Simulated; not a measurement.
**Polarisabilities and dispersion coefficients of Rn, Fr⁺, Ra²⁺ and others**

An exercise on one series of results from a longer session: the logs are not shown, and one member is left open.

Program: a radial shooting solver on a logarithmic mesh, Libxc functionals. Level of theory: scalar-relativistic Kohn-Sham, LB94 model potential, spin-unpolarised, spherical densities, finite nucleus. These are calculated values, not measurements, unless marked.

## The atom as given

```
species : Rn ([Rn]), Fr⁺ ([Rn]), Ra²⁺ ([Rn]), Ac³⁺ ([Rn]), Th⁴⁺ ([Rn]), Pa⁵⁺ ([Rn]), U⁶⁺ ([Rn]), Np⁷⁺ ([Hg] 5f1 6p5), Pu⁸⁺ ([Hg] 5f3 6p3)
```

LB94 adds a gradient term to the LDA potential that gives it a −1/r tail. It is a model potential with no energy functional, so Etot and Exc are not given.

The first run:

Input:

```text
Z 86
configuration [Rn]
relativity scalar-relativistic
functional lda,pw
model_potential LB94
spin unpolarised
nucleus finite rms 5.6915 fm
c 137.035999084
response adiabatic LDA kernel
```

Steps of the session up to this table: Rn, [Rn]; Fr⁺, [Rn]; Ra²⁺, [Rn]; Ac³⁺, [Rn]; Th⁴⁺, [Rn]; Pa⁵⁺, [Rn]; U⁶⁺, [Rn]; Np⁷⁺, [Hg] 5f1 6p5; Pu⁸⁺, [Hg] 5f3 6p3.

One of the session's tables, all rows but one given; the rest of the session is left out.

| species | −ε(HOMO) (eV) | α (bohr³) | α uncoupled (bohr³) | C6 (hartree bohr⁶) |
| --- | --- | --- | --- | --- |
| Rn | 12.312 | 32.80 | 55.84 | 396.7 |
| Fr⁺ | 22.723 | 19.90 | 33.94 | 203.5 |
| Ra²⁺ | 34.563 | 13.64 | 23.24 | 121.7 |
| Ac³⁺ | ? | ? | ? | ? |
| Th⁴⁺ | 61.974 | 7.735 | 13.12 | 55.33 |
| Pa⁵⁺ | 77.385 | 6.160 | 10.42 | 40.17 |
| U⁶⁺ | 93.868 | 5.028 | 8.484 | 30.13 |
| Np⁷⁺ | 98.489 | 4.117 | 6.979 | 22.26 |
| Pu⁸⁺ | 114.61 | 3.312 | 5.705 | 15.82 |

**Question.** Estimate the row for Ac³⁺.

As computed: −ε(HOMO) (eV): 47.678; α (bohr³): 10.04; α uncoupled (bohr³): 17.06; C6 (hartree bohr⁶): 79.60. In the column «−ε(HOMO) (eV)» it lies between Ra²⁺ (34.563) and Th⁴⁺ (61.974).

C8 is given only where no p, d or f shell is open. For heavy and open-shell atoms this level can miss by tens of per cent.

Cost: 9 timed runs behind this needed 0.71 to 0.92 s of wall time each (median 0.75 s), on one thread (processor not recorded).
